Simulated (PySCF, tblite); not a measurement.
# PH₃O₄: metal-cation adducts, part 2 of 4

tblite 0.8.0 and PySCF 2.14.0. Atoms count from 0. The steps go on from the part before.

## (9) Single point (CuH3O4P+): wB97X-D3(BJ)/def2-TZVP

Geometry: PBE0-D3(BJ)/def2-SVP.

The job: settings as JSON, then the geometry in Å.

```
{"job": {"kind": "sp", "xc": "wB97X", "basis": "def2-TZVP", "d3": "d3bj", "grid": 2}, "charge": 1, "multiplicity": 1}
O     -1.044896     1.447161     0.558410
P     -0.252845     0.245699     0.110530
O     -0.982757    -0.783340    -0.835400
O      1.033302     0.657849    -0.712113
O      0.122641    -0.607058     1.384408
H     -1.030359    -0.555199    -1.776142
H      1.448705     1.497837    -0.465922
H      0.551611    -1.462674     1.228839
Cu    -2.259772     1.850347     1.933060
```

The program printed:

```text
coarse grid: 41992 points
cycle   1  E = -2284.1069133746  dE =  1.422e+00  |g| = 2.374e+00  |ddm| = 2.644e+00
cycle   2  E = -2283.4733828744  dE =  6.335e-01  |g| = 3.903e+00  |ddm| = 1.758e+00
cycle   3  E = -2284.6567473902  dE = -1.183e+00  |g| = 2.607e-01  |ddm| = 9.741e-01
cycle   4  E = -2284.6652730912  dE = -8.526e-03  |g| = 1.416e-01  |ddm| = 1.669e-01
cycle   5  E = -2284.6676212142  dE = -2.348e-03  |g| = 1.939e-02  |ddm| = 6.002e-02
cycle   6  E = -2284.6677406335  dE = -1.194e-04  |g| = 1.194e-02  |ddm| = 2.459e-02
cycle   7  E = -2284.6677789760  dE = -3.834e-05  |g| = 4.657e-03  |ddm| = 8.626e-03
cycle   8  E = -2284.6678005285  dE = -2.155e-05  |g| = 2.492e-03  |ddm| = 1.181e-02
cycle   9  E = -2284.6678079553  dE = -7.427e-06  |g| = 7.507e-04  |ddm| = 9.544e-03
final grid: 85912 points
cycle  10  E = -2284.6678370562  dE = -6.786e-07  |g| = 5.017e-04  |ddm| = 2.138e-03
cycle  11  E = -2284.6678373300  dE = -2.738e-07  |g| = 3.856e-04  |ddm| = 1.294e-03
cycle  12  E = -2284.6678374245  dE = -9.447e-08  |g| = 2.232e-04  |ddm| = 5.463e-04
cycle  13  E = -2284.6678375437  dE = -1.193e-07  |g| = 1.607e-04  |ddm| = 1.212e-03
cycle  14  E = -2284.6678375665  dE = -2.279e-08  |g| = 7.065e-05  |ddm| = 6.739e-04
cycle  15  E = -2284.6678375671  dE = -5.994e-10  |g| = 2.258e-05  |ddm| = 3.540e-05
converged SCF energy = -2284.6678375671
```

Run time: 42 s. Hardware: 1 thread of Arm Neoverse N1, shared host; peak memory 0.96 GiB.

## (10) Optimising the geometry with GFN2-xTB

This step treats CuH₃O₄P+, `O=P(O)(O)O.[Cu+]`.

The job: settings as JSON, then the geometry in Å.

```
{"job": {"kind": "relax", "xc": "GFN2-xTB", "basis": "xTB"}, "charge": 1, "multiplicity": 1}
O     -1.075200     1.061200     0.545000
P     -0.105200     0.111800     0.023900
O     -0.603900    -0.962100    -1.034300
O      1.181300     0.745100    -0.709900
O      0.586300    -0.857300     1.149200
H     -1.324300    -0.562900    -1.592900
H      1.413200     1.590000    -0.311500
H     -0.033300    -1.088500     1.828700
Cu    -0.102200    -2.814400    -1.831300
```

The program printed:

```text
step      E/eV     max force
  0    -650.31095    3.898
  1    -650.55435    1.032
  2    -650.58961    0.518
  3    -650.59975    0.474
  4    -650.61720    0.607
  5    -650.63857    0.688
  6    -650.65727    0.474
  7    -650.66907    0.276
  8    -650.67459    0.270
  9    -650.68230    0.356
 10    -650.69338    0.454
 11    -650.70772    0.466
 12    -650.71932    0.449
 13    -650.72832    0.365
 14    -650.73885    0.324
 15    -650.75110    0.456
 16    -650.76635    0.655
 17    -650.78985    0.644
 18    -650.81663    1.310
 19    -650.89083    1.354
 20    -650.98309    0.930
 21    -651.02027    1.345
 22    -650.82345    5.307
 23    -651.06220    0.478
 24    -651.07335    0.477
 25    -651.10271    0.517
 26    -651.11959    0.366
 27    -651.13289    0.290
 28    -651.13791    0.201
 29    -651.14265    0.183
 30    -651.14527    0.162
 31    -651.14718    0.105
 32    -651.14850    0.102
 33    -651.14974    0.120
 34    -651.15103    0.143
 35    -651.15257    0.138
 36    -651.15416    0.160
 37    -651.15588    0.183
 38    -651.15830    0.172
 39    -651.16229    0.272
 40    -651.16817    0.348
 41    -651.17561    0.434
 42    -651.18557    0.508
 43    -651.19483    0.335
 44    -651.18785    1.079
 45    -651.20504    0.228
 46    -651.20771    0.172
 47    -651.21535    0.265
 48    -651.22234    0.323
 49    -651.23108    0.283
 50    -651.23524    0.136
 51    -651.23675    0.093
 52    -651.23731    0.104
 53    -651.23820    0.107
 54    -651.24050    0.146
 55    -651.24358    0.157
 56    -651.24595    0.148
 57    -651.24736    0.088
 58    -651.24794    0.081
 59    -651.24832    0.052
 60    -651.24871    0.061
 61    -651.24910    0.068
 62    -651.24944    0.057
 63    -651.24971    0.085
 64    -651.24993    0.042
 65    -651.25014    0.038
 66    -651.25026    0.035
 67    -651.25033    0.025
 68    -651.25040    0.019
 69    -651.25046    0.025
 70    -651.25054    0.032
 71    -651.25060    0.027
 72    -651.25065    0.017
 73    -651.25068    0.019
 74    -651.25072    0.027
 75    -651.25078    0.030
 76    -651.25085    0.025
 77    -651.25091    0.016
 78    -651.25092    0.005
```

Along the way: (not every step is listed)

```tsv
step	energy from step 0 (eV)	largest force (eV/Å)
0	0.0000	3.8980
1	-0.2434	1.0321
2	-0.2787	0.5182
3	-0.2888	0.4741
4	-0.3062	0.6075
5	-0.3276	0.6885
6	-0.3463	0.4738
7	-0.3581	0.2759
8	-0.3636	0.2704
14	-0.4279	0.3237
20	-0.6721	0.9301
26	-0.8086	0.3658
32	-0.8375	0.1018
38	-0.8474	0.1724
44	-0.8769	1.0789
50	-0.9243	0.1355
56	-0.9350	0.1476
62	-0.9385	0.0568
68	-0.9394	0.0187
73	-0.9397	0.0194
74	-0.9398	0.0266
75	-0.9398	0.0297
76	-0.9399	0.0247
77	-0.9400	0.0160
78	-0.9400	0.0051
```

Distances of close pairs at the start and the end, largest changes first:

```tsv
bond	before (Å)	after (Å)	change (Å)
O3–Cu8	3.947	2.185	-1.762
O4–Cu8	3.631	2.184	-1.447
P1–Cu8	3.465	2.477	-0.987
O2–Cu8	2.078	2.184	+0.106
P1–O4	1.638	1.605	-0.033
O2–H5	0.995	0.963	-0.033
P1–O2	1.588	1.605	+0.017
O0–P1	1.454	1.439	-0.015
```

The next job starts from the end point, and lists it.

## (11) Harmonic vibrations with GFN2-xTB

The job: settings as JSON, then the geometry in Å.

```
{"job": {"kind": "ir", "xc": "GFN2-xTB", "basis": "xTB"}, "charge": 1, "multiplicity": 1}
O     -0.954738     1.151221     0.627471
P     -0.249305     0.064869     0.000488
O     -0.849707    -0.614591    -1.324314
O      1.245763     0.292152    -0.538317
O      0.025982    -1.285382     0.824247
H     -1.803017    -0.562396    -1.446909
H      1.488464     1.191600    -0.780669
H      0.068806    -1.208523     1.782773
Cu     0.964473    -1.806119    -1.077880
```

The program printed:

```text
mode    cm-1     km/mol
  1     131.3      0.93
  2     131.5      0.93
  3     227.6     28.04
  4     273.0     65.51
  5     273.2     65.17
  6     283.2     40.30
  7     367.7    150.56
  8     367.9    151.51
  9     414.5     91.25
 10     414.6     90.92
 11     443.7     21.07
 12     777.7      2.07
 13     793.5    227.06
 14     793.6    226.81
 15     864.2    196.27
 16     864.4    196.45
 17     910.1    361.65
 18    1365.6    451.83
 19    3502.9    163.11
 20    3503.6    163.66
 21    3508.1     52.79
ZPE 120.894  H(298)-E 144.453  G(298)-E 38.538 kJ/mol  S 355.24 J/(mol K)
```

Which atoms move in the most intense modes:

```tsv
cm⁻¹	km/mol	atoms
794	227.1	P1 38 %, O4 30 %, O2 13 %
794	226.8	P1 38 %, O3 27 %, O2 19 %
864	196.3	H5 46 %, H7 18 %, O2 15 %
864	196.4	H6 40 %, H7 30 %, O3 15 %
910	361.6	H6 22 %, H7 22 %, H5 22 %
1366	451.8	O0 58 %, P1 40 %
3503	163.1	H6 68 %, H5 18 %
3504	163.7	H7 49 %, H5 44 %
```

## (12) Geometry optimisation at PBE0-D3(BJ)/def2-SVP

This step treats CuH₃O₄P+, `O=P(O)(O)O.[Cu+]`.

Settings changed since step 11:

```diff
@@ -1,2 +1,2 @@
-{"job": {"kind": "ir", "xc": "GFN2-xTB", "basis": "xTB"}, "charge": 1, "multiplicity": 1}
+{"job": {"xc": "PBE0", "basis": "def2-SVP", "d3": "d3bj", "grid": 1, "kind": "geom"}, "charge": 1, "multiplicity": 1}
 O     -0.954738     1.151221     0.627471
```

The program printed:

```text
step   0  E = -2283.15570050  max force = 0.019662
step   1  E = -2283.16146219  max force = 0.005364
step   2  E = -2283.16159294  max force = 0.001063
step   3  E = -2283.16162358  max force = 0.000840
step   4  E = -2283.16163766  max force = 0.000392
optimisation converged
```

Run time: 55 s. Hardware: 1 thread of Arm Neoverse N1, shared host; peak memory 0.53 GiB.

Relaxation path:

```tsv
step	energy from step 0 (eV)	largest force component (eV/Å)
0	0.0000	1.0111
1	-0.1568	0.2758
2	-0.1603	0.0547
3	-0.1612	0.0432
4	-0.1616	0.0202
```

Close pairs (by a distance rule), those that changed most:

```tsv
bond	before (Å)	after (Å)	change (Å)
P1–Cu8	2.477	2.672	+0.195
O4–Cu8	2.184	2.317	+0.133
O2–Cu8	2.184	2.315	+0.131
O3–Cu8	2.185	2.294	+0.109
P1–O3	1.605	1.625	+0.020
P1–O2	1.605	1.623	+0.018
P1–O4	1.605	1.623	+0.017
O0–P1	1.439	1.455	+0.016
```

The end geometry stands in the next job.

```tsv
at the end point	value
point group (found at 0.08 Å tolerance)	C3
rotational constants (GHz, main isotopes)	4.688, 1.422, 1.421
```

## (13) Single point (CuH3O4P+): wB97X-D3(BJ)/def2-TZVP

Geometry: PBE0-D3(BJ)/def2-SVP.

The job: settings as JSON, then the geometry in Å.

```
{"job": {"kind": "sp", "xc": "wB97X", "basis": "def2-TZVP", "d3": "d3bj", "grid": 2}, "charge": 1, "multiplicity": 1}
O     -0.937278     1.239450     0.650632
P     -0.264692     0.115526     0.017362
O     -0.869472    -0.573185    -1.322560
O      1.254228     0.265104    -0.540090
O     -0.015617    -1.267951     0.828272
H     -1.837989    -0.616379    -1.390066
H      1.498106     1.131055    -0.907718
H      0.150256    -1.187900     1.782479
Cu     0.996902    -1.931813    -1.147624
```

The program printed:

```text
coarse grid: 41992 points
cycle   1  E = -2284.1273523104  dE =  1.372e+00  |g| = 2.170e+00  |ddm| = 2.625e+00
cycle   2  E = -2283.5974078351  dE =  5.299e-01  |g| = 3.511e+00  |ddm| = 1.776e+00
cycle   3  E = -2284.6241377935  dE = -1.027e+00  |g| = 2.220e-01  |ddm| = 9.774e-01
cycle   4  E = -2284.6303137568  dE = -6.176e-03  |g| = 1.217e-01  |ddm| = 1.412e-01
cycle   5  E = -2284.6320241166  dE = -1.710e-03  |g| = 1.827e-02  |ddm| = 5.085e-02
cycle   6  E = -2284.6320666557  dE = -4.254e-05  |g| = 1.281e-02  |ddm| = 1.725e-02
cycle   7  E = -2284.6320987057  dE = -3.205e-05  |g| = 1.870e-03  |ddm| = 7.242e-03
cycle   8  E = -2284.6321041073  dE = -5.402e-06  |g| = 9.651e-04  |ddm| = 5.957e-03
final grid: 85912 points
cycle   9  E = -2284.6320927346  dE = -1.356e-06  |g| = 8.885e-04  |ddm| = 2.837e-03
cycle  10  E = -2284.6320931938  dE = -4.592e-07  |g| = 1.490e-03  |ddm| = 1.806e-03
cycle  11  E = -2284.6320934308  dE = -2.370e-07  |g| = 3.205e-04  |ddm| = 5.195e-04
cycle  12  E = -2284.6320937690  dE = -3.382e-07  |g| = 1.110e-04  |ddm| = 2.559e-03
cycle  13  E = -2284.6320937801  dE = -1.114e-08  |g| = 4.671e-05  |ddm| = 4.239e-04
cycle  14  E = -2284.6320937810  dE = -8.549e-10  |g| = 1.692e-05  |ddm| = 8.956e-05
converged SCF energy = -2284.6320937810
```

It took 32 s on 1 thread of Arm Neoverse N1, shared host; peak memory 0.97 GiB.

## (14) Relaxing the molecule with GFN2-xTB

This step treats GaH₃O₄P+, `O=P(O)(O)O.[Ga+]`.

The job: settings as JSON, then the geometry in Å.

```
{"job": {"kind": "relax", "xc": "GFN2-xTB", "basis": "xTB"}, "charge": 1, "multiplicity": 1}
O     -1.075200     1.061200     0.545000
P     -0.105200     0.111800     0.023900
O     -0.603900    -0.962100    -1.034300
O      1.181300     0.745100    -0.709900
O      0.586300    -0.857300     1.149200
H     -1.324300    -0.562900    -1.592900
H      1.413200     1.590000    -0.311500
H     -0.033300    -1.088500     1.828700
Ga    -2.396200     2.226400     1.449700
```

The program printed:

```text
step      E/eV     max force
  0    -580.09210    7.118
  1    -580.47620    2.067
  2    -580.53745    1.021
  3    -580.56059    0.489
  4    -580.56724    0.260
  5    -580.58529    0.512
  6    -580.59693    0.646
  7    -580.60591    0.455
  8    -580.61319    0.258
  9    -580.62461    0.339
 10    -580.63711    0.632
 11    -580.65160    0.618
 12    -580.66447    0.464
 13    -580.67804    0.424
 14    -580.69388    0.443
 15    -580.54432    2.164
 16    -580.70171    0.251
 17    -580.70491    0.167
 18    -580.70921    0.171
 19    -580.71006    0.117
 20    -580.71117    0.099
 21    -580.71243    0.082
 22    -580.71314    0.044
 23    -580.71343    0.033
 24    -580.71354    0.029
 25    -580.71361    0.021
 26    -580.71370    0.024
 27    -580.71375    0.019
 28    -580.71377    0.012
 29    -580.71378    0.008
```

The steps of the relaxation: (the energy doesn't fall at every step)

```tsv
step	energy from step 0 (eV)	largest force (eV/Å)
0	0.0000	7.1184
1	-0.3841	2.0670
2	-0.4454	1.0211
3	-0.4685	0.4885
4	-0.4751	0.2602
5	-0.4932	0.5118
6	-0.5048	0.6462
7	-0.5138	0.4545
8	-0.5211	0.2584
9	-0.5325	0.3390
10	-0.5450	0.6316
11	-0.5595	0.6181
12	-0.5724	0.4635
13	-0.5859	0.4238
14	-0.6018	0.4431
15	-0.4522	2.1641
16	-0.6096	0.2510
17	-0.6128	0.1671
18	-0.6171	0.1707
19	-0.6180	0.1168
20	-0.6191	0.0993
21	-0.6203	0.0823
22	-0.6210	0.0441
23	-0.6213	0.0328
24	-0.6214	0.0289
25	-0.6215	0.0212
26	-0.6216	0.0241
27	-0.6217	0.0192
28	-0.6217	0.0116
29	-0.6217	0.0078
```

Close pairs (by a distance rule), those that changed most:

```tsv
bond	before (Å)	after (Å)	change (Å)
P1–O4	1.638	1.552	-0.086
O0–P1	1.454	1.524	+0.070
P1–O3	1.611	1.552	-0.059
O2–H5	0.995	0.958	-0.037
P1–O2	1.588	1.552	-0.036
O0–Ga8	1.980	1.948	-0.032
O4–H7	0.948	0.958	+0.010
O3–H6	0.962	0.958	-0.005
```

The final coordinates are the input of the step that follows.

## (15) Harmonic vibrations with GFN2-xTB

The job: settings as JSON, then the geometry in Å.

```
{"job": {"kind": "ir", "xc": "GFN2-xTB", "basis": "xTB"}, "charge": 1, "multiplicity": 1}
O     -1.169782     1.106767     0.666016
P     -0.146723     0.139218     0.083214
O     -0.815485    -0.918517    -0.835033
O      0.921046     0.873478    -0.771266
O      0.610411    -0.632603     1.197283
H     -1.028701    -0.646834    -1.728544
H      1.614703     1.335471    -0.298923
H      0.137455    -1.341387     1.635182
Ga    -2.480193     2.347996     1.399981
```

The program printed:

```text
mode    cm-1     km/mol
  1      82.7      0.29
  2      84.0      0.32
  3     172.7     40.27
  4     180.7     49.18
  5     194.8     47.05
  6     256.4    411.20
  7     330.3      1.53
  8     333.3      0.35
  9     414.3     89.06
 10     416.0     93.71
 11     442.6     28.28
 12     824.9     63.77
 13     849.9    121.45
 14     851.0    119.22
 15     865.9     67.75
 16     983.4    458.94
 17     983.8    459.45
 18    1028.4    886.25
 19    3577.4    187.01
 20    3578.2    185.93
 21    3586.1     10.14
ZPE 119.847  H(298)-E 144.925  G(298)-E 33.380 kJ/mol  S 374.12 J/(mol K)
```

Which atoms move in the most intense modes:

```tsv
cm⁻¹	km/mol	atoms
256	411.2	H7 40 %, H6 28 %, H5 27 %
850	121.5	H5 48 %, H7 18 %, O3 10 %
851	119.2	H6 43 %, H7 27 %, O2 11 %
983	458.9	P1 44 %, O2 27 %, O4 15 %
984	459.4	P1 44 %, O3 27 %, O4 15 %
1028	886.2	O0 52 %, P1 41 %
3577	187.0	H7 66 %, H6 20 %
3578	185.9	H5 50 %, H6 43 %
```

## (16) Optimising the geometry at PBE0-D3(BJ)/def2-SVP

This step treats GaH3O4P+, `O=P(O)(O)O.[Ga+]`.

Settings changed since step 15:

```diff
@@ -1,2 +1,2 @@
-{"job": {"kind": "ir", "xc": "GFN2-xTB", "basis": "xTB"}, "charge": 1, "multiplicity": 1}
+{"job": {"xc": "PBE0", "basis": "def2-SVP", "d3": "d3bj", "grid": 1, "kind": "geom"}, "charge": 1, "multiplicity": 1}
 O     -1.169782     1.106767     0.666016
```

The program printed:

```text
step   0  E = -2567.53393077  max force = 0.013755
step   1  E = -2567.53581590  max force = 0.003235
step   2  E = -2567.53610731  max force = 0.001049
step   3  E = -2567.53624267  max force = 0.001091
step   4  E = -2567.53606793  max force = 0.003467
step   5  E = -2567.53643104  max force = 0.001151
step   6  E = -2567.53644180  max force = 0.000571
step   7  E = -2567.53643986  max force = 0.000193
optimisation converged
```

Wall time 93 s (1 thread of Arm Neoverse N1, shared host); peak memory 0.53 GiB.

Relaxation path: (the energy doesn't fall at every step)

```tsv
step	energy from step 0 (eV)	largest force component (eV/Å)
0	0.0000	0.7073
1	-0.0513	0.1664
2	-0.0592	0.0539
3	-0.0629	0.0561
4	-0.0582	0.1783
5	-0.0680	0.0592
6	-0.0683	0.0294
7	-0.0683	0.0099
```

Distances of close pairs at the start and the end, largest changes first:

```tsv
bond	before (Å)	after (Å)	change (Å)
O0–Ga8	1.948	1.996	+0.047
P1–O2	1.552	1.570	+0.018
P1–O4	1.552	1.570	+0.018
P1–O3	1.552	1.570	+0.017
O2–H5	0.958	0.969	+0.011
O3–H6	0.958	0.969	+0.011
O4–H7	0.958	0.969	+0.011
O0–P1	1.524	1.526	+0.002
```

The end geometry stands in the next job.

```tsv
at the end point	value
point group (found at 0.08 Å tolerance)	C3
rotational constants (GHz, main isotopes)	4.419, 0.799, 0.799
```

(Continued in part 3 of 4.)
